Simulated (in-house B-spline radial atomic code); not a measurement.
**Lv⁵⁶⁺: ionisation energy by several methods**

Wanted: one ionisation energy, Lv⁵⁶⁺ to configuration [Kr] 4d10 4f13, up the ladder of functionals.

Method: scalar-relativistic (X2C), several functionals, spin-polarised, exact exchange averaged over the configuration; spherical all-electron atom at the radial basis limit. Code: in-house B-spline radial atomic code version 1.

### Step 1. What is computed

| Item | Value |
| --- | --- |
| element | livermorium (Z = 116) |
| charge | +56 |
| electrons | 60 |
| configuration | [Kr] 4d10 4f14 |
| nucleus | Fermi, rms radius 6.123 fm |

Outer shells as boxes (Hund's rule):

[Kr] 4d10 4f14
```
[Kr] core
4d [↑↓][↑↓][↑↓][↑↓][↑↓]
4f [↑↓][↑↓][↑↓][↑↓][↑↓][↑↓][↑↓]
```

Where spins are not typed, each open shell is filled with up spins first.

The configuration is taken from the isoelectronic series, and need not be the lowest at this charge.

### Step 2. B97-1

Settings of the run:

```ini
Z = 116
electrons = 60.0
configuration = [Kr] 4d10 4f14
hamiltonian = x2c
method = b97_1
spin_polarised = True
nucleus = fermi
rms_radius = 6.122588435307758
mass_number = 293
atomic_mass = 293.204583
speed_of_light = 137.035999084
exact_exchange = averaged over the configuration
```

Launch:

```
python run_scf.py task.json out
```

task.json lists these runs, among others, and the program works through them in turn.

From the run's result record (rounded, not every field):

```text
{
  "status": "converged",
  "scf [iteration, energy, orbital gradient]": [
    [1, -49535.46338, 10.7],
    [2, -49758.4250621, 3.11],
    [3, -49780.8045445, 1.05],
    [4, -49783.5522659, 0.356],
    [5, -49783.8692633, 0.119],
    [6, -49783.9095497, 0.00265],
    [7, -49783.9095637, 1.8e-05],
    [8, -49783.9095637, 6.13e-07]
  ],
  "energy [hartree]": {"total": -49783.9095637, "kinetic": 74926.201962, "nuclear": -135590.200755, "coulomb": 11550.8725896, "exact_exchange": -137.985855762, "xc": -532.797504771},
  "orbitals [hartree, bohr; up spins, the down spins are equal]": [
    ["name", "occ", "eps", "<r>", "<r^2>", "<1/r>", "r_max"],
    ["1s up", 1.0, -7839.3184, 0.008059, 0.00010073, 262.87, 0.0035928],
    ["2s up", 1.0, -1697.5703, 0.037074, 0.0017092, 66.76, 0.031558],
    ["2p up", 3.0, -1288.8874, 0.038283, 0.001828, 34.799, 0.028938],
    ["3s up", 1.0, -524.00871, 0.099615, 0.011549, 21.974, 0.093051],
    ["3p up", 3.0, -414.85119, 0.10924, 0.013999, 13.734, 0.10144],
    ["3d up", 5.0, -344.78443, 0.10291, 0.012367, 11.636, 0.085142],
    ["4s up", 1.0, -211.56446, 0.21182, 0.050892, 9.066, 0.20567],
    ["4p up", 3.0, -175.27102, 0.23651, 0.063684, 6.331, 0.2299],
    ["4d up", 5.0, -148.60952, 0.24444, 0.068578, 5.4738, 0.23381],
    ["4f up", 7.0, -126.92156, 0.22815, 0.059312, 5.0769, 0.1939]
  ],
  "sum_r [bohr^k]": {"-1": 1292.691, "1": 9.684879, "2": 2.245381},
  "radius_at_0.001 [bohr]": 0.7726,
  "radius_enclosing_fraction [bohr]": {"0.5": 0.148, "0.9": 0.3065, "0.99": 0.4362},
  "slater [hartree]": {
    "F0(4d up,4d up)": 3.6709,
    "F2(4d up,4d up)": 1.856,
    "F4(4d up,4d up)": 1.2602,
    "F0(4d up,4d down)": 3.6709,
    "F2(4d up,4d down)": 1.856,
    "F4(4d up,4d down)": 1.2602,
    "F0(4d up,4f up)": 3.771,
    "F2(4d up,4f up)": 1.8668,
    "F4(4d up,4f up)": 1.2096,
    "G1(4d up,4f up)": 1.8968,
    "G3(4d up,4f up)": 1.3135,
    "G5(4d up,4f up)": 0.96626,
    "F0(4d up,4f down)": 3.771,
    "F2(4d up,4f down)": 1.8668,
    "F4(4d up,4f down)": 1.2096,
    "F0(4d down,4d down)": 3.6709,
    "F2(4d down,4d down)": 1.856,
    "F4(4d down,4d down)": 1.2602,
    "F0(4d down,4f up)": 3.771,
    "F2(4d down,4f up)": 1.8668,
    "F4(4d down,4f up)": 1.2096,
    "F0(4d down,4f down)": 3.771,
    "F2(4d down,4f down)": 1.8668,
    "F4(4d down,4f down)": 1.2096,
    "G1(4d down,4f down)": 1.8968,
    "G3(4d down,4f down)": 1.3135,
    "G5(4d down,4f down)": 0.96626,
    "F0(4f up,4f up)": 3.9635,
    "F2(4f up,4f up)": 2.1146,
    "F4(4f up,4f up)": 1.3839,
    "F6(4f up,4f up)": 1.0139,
    "F0(4f up,4f down)": 3.9635,
    "F2(4f up,4f down)": 2.1146,
    "F4(4f up,4f down)": 1.3839,
    "F6(4f up,4f down)": 1.0139,
    "F0(4f down,4f down)": 3.9635,
    "F2(4f down,4f down)": 2.1146,
    "F4(4f down,4f down)": 1.3839,
    "F6(4f down,4f down)": 1.0139
  },
  "ionisation_energy [hartree]": 128.284015
}
```

Wall time 0.73 s (1 thread, shared host).

The run also solves the next ion with the same method; the record keeps the difference, ionisation_energy. radius_at_0.001 is where the density falls to 0.001 electrons per bohr³.

Radial density 4πr²n(r) and radial functions P(r) = rR(r):

```csv
r (bohr),4πr²n,4d down,4f down
0.000880,135.0,0.0002,0.0000
0.00126,166.4,0.0005,0.0000
0.00181,196.3,0.0012,0.0000
0.00261,218.1,0.0029,0.0000
0.00374,222.7,0.0070,0.0001
0.00538,205.2,0.0170,0.0002
0.00772,173.0,0.0403,0.0007
0.0111,153.3,0.0938,0.0025
0.0159,177.9,0.2071,0.0084
0.0229,232.7,0.4314,0.0279
0.0329,238.2,0.8013,0.0858
0.0472,190.5,1.2513,0.2392
0.0678,212.7,1.4618,0.5866
0.0974,231.5,0.8648,1.1999
0.140,160.2,-0.7048,1.9256
0.201,175.4,-2.1346,2.2383
0.289,111.1,-2.0054,1.7025
0.415,17.39,-0.8271,0.7252
0.596,0.4471,-0.1257,0.1340
0.856,0.0009805,-0.0048,0.0072
```

Clear maxima of the radial density (full grid of the record): 0.0031, 0.027, 0.081, 0.20 bohr.

X-ray form factor of the spherical density:

```csv
sinθ/λ (1/Å),f (electrons)
0,60.000
0.1,59.835
0.2,59.343
0.3,58.536
0.4,57.432
0.6,54.436
0.8,50.609
1,46.249
1.4,37.125
1.8,29.018
2.5,19.628
4,12.586
6,7.849
```

### Step 3. HSE06

Settings: those of step 2 with these lines changed.

```diff
@@ -4,3 +4,3 @@
 hamiltonian = x2c
-method = b97_1
+method = hse06
 spin_polarised = True
```

Result record:

```text
{
  "status": "converged",
  "scf [iteration, energy, orbital gradient]": [
    [1, -49535.0373569, 10.6],
    [2, -49758.3026674, 3.03],
    [3, -49780.0223981, 1.02],
    [4, -49782.7123902, 0.349],
    [5, -49783.0269412, 0.113],
    [6, -49783.066006, 0.00256],
    [7, -49783.0660196, 2.21e-05],
    [8, -49783.0660196, 3.74e-07]
  ],
  "energy [hartree]": {"total": -49783.0660196, "kinetic": 74920.8317324, "nuclear": -135584.479506, "coulomb": 11550.5183346, "exact_exchange": -163.341278176, "xc": -506.595302193},
  "orbitals [hartree, bohr; up spins, the down spins are equal]": [
    ["name", "occ", "eps", "<r>"],
    ["1s up", 1.0, -7842.3318, 0.0080582],
    ["2s up", 1.0, -1698.3339, 0.03707],
    ["2p up", 3.0, -1289.4349, 0.03828],
    ["3s up", 1.0, -524.38429, 0.099602],
    ["3p up", 3.0, -415.13367, 0.10922],
    ["3d up", 5.0, -344.96746, 0.10291],
    ["4s up", 1.0, -211.75628, 0.21185],
    ["4p up", 3.0, -175.44011, 0.23647],
    ["4d up", 5.0, -148.71913, 0.24444],
    ["4f up", 7.0, -126.98439, 0.2282]
  ],
  "sum_r [bohr^k]": {"-1": 1292.608, "1": 9.685313, "2": 2.245576},
  "ionisation_energy [hartree]": 128.284196
}
```

Run time: 1.6 s. Hardware: 1 thread, shared host.

### Step 4. r2SCAN0

Settings: those of step 3 with these lines changed.

```diff
@@ -4,3 +4,3 @@
 hamiltonian = x2c
-method = hse06
+method = r2scan0
 spin_polarised = True
```

Result record:

```text
{
  "status": "converged",
  "scf [iteration, energy, orbital gradient]": [
    [1, -49780.3017209, 0.352],
    [2, -49780.3339628, 0.00281],
    [3, -49780.3339657, 0.00143],
    [4, -49780.3339664, 0.000726],
    [5, -49780.3339666, 2.94e-05],
    [6, -49780.3339666, 5.37e-06],
    [7, -49780.3339666, 7.93e-07]
  ],
  "energy [hartree]": {"total": -49780.3339666, "kinetic": 74894.2765041, "nuclear": -135558.425971, "coulomb": 11551.029497, "exact_exchange": -164.281256472, "xc": -502.932739938},
  "orbitals [hartree, bohr; up spins, the down spins are equal]": [
    ["name", "occ", "eps", "<r>"],
    ["1s up", 1.0, -7846.4581, 0.0080597],
    ["2s up", 1.0, -1700.4811, 0.037069],
    ["2p up", 3.0, -1291.0515, 0.038282],
    ["3s up", 1.0, -525.56433, 0.099584],
    ["3p up", 3.0, -416.00975, 0.1092],
    ["3d up", 5.0, -345.54527, 0.10293],
    ["4s up", 1.0, -212.34192, 0.21195],
    ["4p up", 3.0, -175.92274, 0.23637],
    ["4d up", 5.0, -149.00258, 0.24433],
    ["4f up", 7.0, -127.10018, 0.22819]
  ],
  "sum_r [bohr^k]": {"-1": 1292.267, "1": 9.68378, "2": 2.24435},
  "ionisation_energy [hartree]": 128.372911
}
```

It took 1.1 s on 1 thread, shared host.

Meta-GGA runs start from a PBE run whose iterations are not counted.

### Step 5. The ladder

| method | rung | total energy (hartree) | ΔSCF (eV) | −ε highest (eV) |
| --- | --- | --- | --- | --- |
| B97-1 | global hybrid | -49783.9096 | 3490.79 | 3453.71 (4f up) |
| r2SCAN0 | global hybrid | -49780.3340 | 3493.20 | 3458.57 (4f up) |
| HSE06 | range-separated hybrid | -49783.0660 | 3490.79 | 3455.42 (4f up) |

**Reading.** For the ionisation energy the methods span 2.42 eV, from B97-1 (3490.79 eV) to r2SCAN0 (3493.20 eV), which is 0.069 % of the mean. No tabulated value is at hand. Relativistic terms that a run leaves out are large in so heavy an atom.

What each method cost (CPU seconds, one thread, shared host; runs marked * also made radial tables):

| method | CPU time |
| --- | --- |
| B97-1* | 0.73 s |
| r2SCAN0 | 1.1 s |
| HSE06* | 1.6 s |
